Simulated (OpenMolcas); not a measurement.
# Ir⁵⁺ among point charges: CASSCF and CASPT2 levels and susceptibility, part 2 of 2

How does a field of 3 point charges split the states of Ir⁵⁺, and what χT follows?

OpenMolcas 26.06; ANO-RCC-VTZP, DKH2, active space 4 electrons in 5 orbitals (5d), orbitals: per spin and parity. Surroundings: 3 point charges of -1 e arranged as a planar triangle (D3h), 2.03 Å from the ion. Earlier steps stand in the parts before.

## (7) CASPT2: IPEA 0.25, imaginary shift 0.1 (closed shells correlated: 4f 5s 5p)

The input, a.inp:

```
>>> COPY JOB001 $Project.JobIph
&CASPT2
Multistate=5 1 2 3 4 5
NoMult
Frozen=23
IPEA=0.25
Imaginary=0.1
MaxIter=60
WThr=0.0 0.3 0.05
PrWF=0.5
NoMix
>>> COPY JOB002 $Project.JobIph
&CASPT2
Multistate=45 1 2 3 4 5 6 7 8 9 10 11 12 13 14 15 16 17 18 19 20 21 22
23 24 25 26 27 28 29 30 31 32 33 34 35 36 37 38 39 40 41 42 43 44 45
NoMult
Frozen=23
IPEA=0.25
Imaginary=0.1
MaxIter=60
WThr=0.0 0.3 0.05
PrWF=0.5
NoMix
>>> COPY JOB003 $Project.JobIph
&CASPT2
Multistate=50 1 2 3 4 5 6 7 8 9 10 11 12 13 14 15 16 17 18 19 20 21 22
23 24 25 26 27 28 29 30 31 32 33 34 35 36 37 38 39 40 41 42 43 44 45 46
47 48 49 50
NoMult
Frozen=23
IPEA=0.25
Imaginary=0.1
MaxIter=60
WThr=0.0 0.3 0.05
PrWF=0.5
NoMix
```

The run is started by

```sh
$ OMP_NUM_THREADS=1 MOLCAS_MEM=1689 MOLCAS_PROJECT=a pymolcas a.inp > a.log
```

What it wrote:

```text
Orbital specifications:
      -----------------------

      Symmetry species                           1
                                                 a
      Frozen orbitals                           23
      Inactive orbitals                         11
      Active orbitals                            5
      Secondary orbitals                        45
      Deleted orbitals                           0
      Number of basis functions                 84
Type of calculation                        SS-CASPT2
      Fock operator                              state-specific
      IPEA shift                                 0.25
      Real shift                                 0.00
      Imaginary shift                            0.10
      The input orbitals will be transformed to quasi-canonical
Reference energy:      -17809.1024442859
      E2 (Non-variational):      -0.4627998424
      Shift correction:          -0.0000876088
      E2 (Variational):          -0.4628874512
      Total energy:          -17809.5653317371
      Residual norm:              0.0000000357
      Reference weight:           0.94484
      Contributions to the CASPT2 correlation energy
      Active & Virtual Only:         -0.0321215097
      One Inactive Excited:          -0.1684075367
      Two Inactive Excited:          -0.2622707960
Reference energy:      -17809.1024442801
      E2 (Non-variational):      -0.4619657126
      Shift correction:          -0.0000864753
      E2 (Variational):          -0.4620521879
      Total energy:          -17809.5644964680
      Residual norm:              0.0000000340
      Reference weight:           0.94514
      Contributions to the CASPT2 correlation energy
      Active & Virtual Only:         -0.0317788545
      One Inactive Excited:          -0.1679486083
      Two Inactive Excited:          -0.2622382498
::    CASPT2 Root  1     Total energy: -17809.56533174
::    CASPT2 Root  2     Total energy: -17809.56449647
::    CASPT2 Root  3     Total energy: -17809.53769755
::    CASPT2 Root  4     Total energy: -17809.53769767
::    CASPT2 Root  5     Total energy: -17809.53332180
Orbital specifications:
      -----------------------

      Symmetry species                           1
                                                 a
      Frozen orbitals                           23
      Inactive orbitals                         11
      Active orbitals                            5
      Secondary orbitals                        45
      Deleted orbitals                           0
      Number of basis functions                 84
Type of calculation                        SS-CASPT2
      Fock operator                              state-specific
      IPEA shift                                 0.25
      Real shift                                 0.00
      Imaginary shift                            0.10
      The input orbitals will be transformed to quasi-canonical
Reference energy:      -17809.0073987026
      E2 (Non-variational):      -0.4713634602
      Shift correction:          -0.0000967253
      E2 (Variational):          -0.4714601855
      Total energy:          -17809.4788588881
      Residual norm:              0.0000008114
      Reference weight:           0.94249
      Contributions to the CASPT2 correlation energy
      Active & Virtual Only:         -0.0377893568
      One Inactive Excited:          -0.1725510092
      Two Inactive Excited:          -0.2610230942
Reference energy:      -17809.0073728507
      E2 (Non-variational):      -0.4713668051
      Shift correction:          -0.0000966645
      E2 (Variational):          -0.4714634696
      Total energy:          -17809.4788363202
      Residual norm:              0.0000008108
      Reference weight:           0.94250
      Contributions to the CASPT2 correlation energy
      Active & Virtual Only:         -0.0377909948
      One Inactive Excited:          -0.1725472587
      Two Inactive Excited:          -0.2610285516
::    CASPT2 Root  1     Total energy: -17809.47885889
::    CASPT2 Root  2     Total energy: -17809.47883632
::    CASPT2 Root  3     Total energy: -17809.47743626
::    CASPT2 Root  4     Total energy: -17809.47732777
::    CASPT2 Root  5     Total energy: -17809.47842643
::    CASPT2 Root  6     Total energy: -17809.47842654
::    CASPT2 Root  7     Total energy: -17809.47770405
::    CASPT2 Root  8     Total energy: -17809.47690551
::    CASPT2 Root  9     Total energy: -17809.47693652
::    CASPT2 Root 10     Total energy: -17809.46728740
::    CASPT2 Root 11     Total energy: -17809.46729001
::    CASPT2 Root 12     Total energy: -17809.46695466
::    CASPT2 Root 13     Total energy: -17809.46702155
::    CASPT2 Root 14     Total energy: -17809.46555378
::    CASPT2 Root 15     Total energy: -17809.46000352
::    CASPT2 Root 16     Total energy: -17809.46000392
::    CASPT2 Root 17     Total energy: -17809.46359595
::    CASPT2 Root 18     Total energy: -17809.46353608
::    CASPT2 Root 19     Total energy: -17809.46190337
::    CASPT2 Root 20     Total energy: -17809.46190516
::    CASPT2 Root 21     Total energy: -17809.45914823
::    CASPT2 Root 22     Total energy: -17809.45455276
::    CASPT2 Root 23     Total energy: -17809.45090298
::    CASPT2 Root 24     Total energy: -17809.45089038
::    CASPT2 Root 25     Total energy: -17809.45021338
::    CASPT2 Root 26     Total energy: -17809.45021394
::    CASPT2 Root 27     Total energy: -17809.44366268
::    CASPT2 Root 28     Total energy: -17809.44362381
::    CASPT2 Root 29     Total energy: -17809.44306881
::    CASPT2 Root 30     Total energy: -17809.44299198
Orbital specifications:
      -----------------------

      Symmetry species                           1
                                                 a
      Frozen orbitals                           23
      Inactive orbitals                         11
      Active orbitals                            5
      Secondary orbitals                        45
      Deleted orbitals                           0
      Number of basis functions                 84
Type of calculation                        SS-CASPT2
      Fock operator                              state-specific
      IPEA shift                                 0.25
      Real shift                                 0.00
      Imaginary shift                            0.10
      The input orbitals will be transformed to quasi-canonical
Reference energy:      -17808.9700623128
      E2 (Non-variational):      -0.4734347100
      Shift correction:          -0.0000981425
      E2 (Variational):          -0.4735328525
      Total energy:          -17809.4435951653
      Residual norm:              0.0000006714
      Reference weight:           0.94205
      Contributions to the CASPT2 correlation energy
      Active & Virtual Only:         -0.0393124427
      One Inactive Excited:          -0.1749032657
      Two Inactive Excited:          -0.2592190016
Reference energy:      -17808.9684338398
      E2 (Non-variational):      -0.4742741145
      Shift correction:          -0.0000990467
      E2 (Variational):          -0.4743731612
      Total energy:          -17809.4428070011
      Residual norm:              0.0000006822
      Reference weight:           0.94182
      Contributions to the CASPT2 correlation energy
      Active & Virtual Only:         -0.0393835525
      One Inactive Excited:          -0.1756203968
      Two Inactive Excited:          -0.2592701652
::    CASPT2 Root  1     Total energy: -17809.44359517
::    CASPT2 Root  2     Total energy: -17809.44280700
::    CASPT2 Root  3     Total energy: -17809.44280903
::    CASPT2 Root  4     Total energy: -17809.43901395
::    CASPT2 Root  5     Total energy: -17809.43910576
::    CASPT2 Root  6     Total energy: -17809.43670251
::    CASPT2 Root  7     Total energy: -17809.43668765
::    CASPT2 Root  8     Total energy: -17809.43630953
::    CASPT2 Root  9     Total energy: -17809.43630280
::    CASPT2 Root 10     Total energy: -17809.43065344
::    CASPT2 Root 11     Total energy: -17809.42475316
::    CASPT2 Root 12     Total energy: -17809.42471483
::    CASPT2 Root 13     Total energy: -17809.42299804
::    CASPT2 Root 14     Total energy: -17809.42288554
::    CASPT2 Root 15     Total energy: -17809.41651014
::    CASPT2 Root 16     Total energy: -17809.41651257
::    CASPT2 Root 17     Total energy: -17809.41843202
::    CASPT2 Root 18     Total energy: -17809.41843243
::    CASPT2 Root 19     Total energy: -17809.42194536
::    CASPT2 Root 20     Total energy: -17809.42196733
::    CASPT2 Root 21     Total energy: -17809.41374963
::    CASPT2 Root 22     Total energy: -17809.41335851
::    CASPT2 Root 23     Total energy: -17809.41040053
::    CASPT2 Root 24     Total energy: -17809.40727129
::    CASPT2 Root 25     Total energy: -17809.40727166
::    CASPT2 Root 26     Total energy: -17809.40416497
::    CASPT2 Root 27     Total energy: -17809.40425221
::    CASPT2 Root 28     Total energy: -17809.40038466
::    CASPT2 Root 29     Total energy: -17809.39384701
::    CASPT2 Root 30     Total energy: -17809.39218414
```

This run took 55 s in all on 1 thread of Intel Xeon 6975P-C (Granite Rapids), shared host.

SS-CASPT2: lowest energy less the reference's lowest, -0.4625 hartree; reference weights 0.931 to 0.945.

Spin-free states, with their symmetry labels:

```csv
state,degeneracy,E (cm-1),free-ion L (%)
5E,2,0,D (100)
5E,2,5973,D (100)
5A1,1,6934,D (100)
3A1,1,18887,H (80)
3A2,1,18892,H (80)
3E,2,18982,H (74)
3A2,1,19140,H (81)
3E,2,19211,H (83)
3E,2,19312,H (74)
3E,2,21426,P (41)
3E,2,21492,F (81)
3A2,1,21807,P (78)
3A1,1,22237,F (96)
3A2,1,22250,F (96)
3E,2,22608,G (50)
3E,2,23025,H (100)
3A1,1,23213,G (84)
3A2,1,24222,F (72)
3E,2,25024,G (74)
3E,2,25174,F (41)
3E,2,26616,G (74)
1A1,1,26626,I (96)
3A2,1,26742,G (75)
3A1,1,26759,G (75)
```

With spin-orbit coupling:

| E (cm-1) | Degeneracy | Label | 2S+1 | g |
| --- | --- | --- | --- | --- |
| 0 | 1 | A1 | 5 |  |
| 3830 | 1 | A2 | 5 |  |
| 6340 | 2 | E | 5 | 0.00 0.00 1.11 |
| 10050 | 2 | E | 5 | 0.00 0.00 4.24 |
| 10880 | 1 | A1 | 5 |  |
| 11370 | 2 | E | 5 | 0.00 0.00 3.60 |
| 12490 | 1 | A2 | 5 |  |
| 12490 | 1 | A1 | 5 |  |
| 14570 | 2 | E | 5 | 0.00 0.00 11.33 |
| 15590 | 2 | E | 5 | 0.00 0.00 6.14 |
| 15950 | 2 | E | 5 | 0.00 0.00 3.27 |
| 16030 | 1 | A2 | 5 |  |
| 18130 | 1 | A1 | 3 |  |
| 18320 | 2 | E | 5 | 0.00 0.00 3.20 |
| 18320 | 1 | A1 | 5 |  |
| 18330 | 1 | A2 | 5 |  |
| 18540 | 2 | E | 5 | 0.00 0.00 6.31 |
| 23130 | 1 | A1 | 3 |  |
| 24040 | 1 | A2 | 3 |  |
| 24040 | 1 | A1 | 3 |  |
| 24170 | 2 | E | 3 | 0.00 0.00 3.66 |
| 24690 | 2 | E | 3 | 0.00 0.00 1.72 |
| 25070 | 1 | A1 | 3 |  |
| 26690 | 2 | E | 3 | 0.00 0.00 7.74 |

Powder χT (cm³ K/mol): 0.00 at 2 K, 0.00 at 5 K, 0.00 at 10 K, 0.00 at 20 K, 0.01 at 50 K, 0.02 at 100 K, 0.03 at 150 K, 0.04 at 200 K, 0.05 at 250 K, 0.05 at 300 K.

## (8) The methods side by side

A. CASSCF
B. SS-CASPT2, IPEA 0.25, imaginary shift 0.1 (closed shells correlated: 4f 5s 5p)

```csv
method,ground state,first state of that spin (cm-1),first gap with spin-orbit (cm-1),χT at 300 K
A,5E,5E 5945,3209.1,0.07
B,5E,5E 5973,3828.9,0.05
```

## (9) What came out

This closing draws on all 2 parts.

| quantity | value |
| --- | --- |
| method | SS-CASPT2, IPEA 0.25, imaginary shift 0.1 (closed shells correlated: 4f 5s 5p) |
| spin-free ground state | 5E, 2-fold in its orbital part |
| first state of the same spin within the active space | 5E at 5970 cm⁻¹ |
| lowest level | 1-fold A1 |
| next level | 3828.9 cm⁻¹ |
| χT at 300 K | 0.05 cm³ K/mol |
| effective moment at 300 K | 0.66 μB |

Cost by method:

```csv
method,time of its own steps,time with the reference
A. CASSCF,24 s,24 s
"B. SS-CASPT2, IPEA 0.25, imaginary shift 0.1, +4f 5s 5p",55 s,78 s
```

Times are of one thread on a shared host.

What this shows: The spin-free ground state (5E) comes to 100 % from free-ion D terms and keeps the highest spin of the shell. χT at 300 K is 0.05, against 3.01 cm³ K/mol for the spin alone, so spin-orbit coupling lowers it. An active space of the d shell alone favours high spin; real ions in strong fields can be low spin. CASPT2 does not keep the components of a term degenerate, and the means are used. The field of point charges can differ much from that of real complexes. With metal d orbitals alone active, the gaps between spin states are rough; where two lie within a few thousand cm-1, their order is open. Point charges carry no covalency, so the field is a model and not that of real ligands.
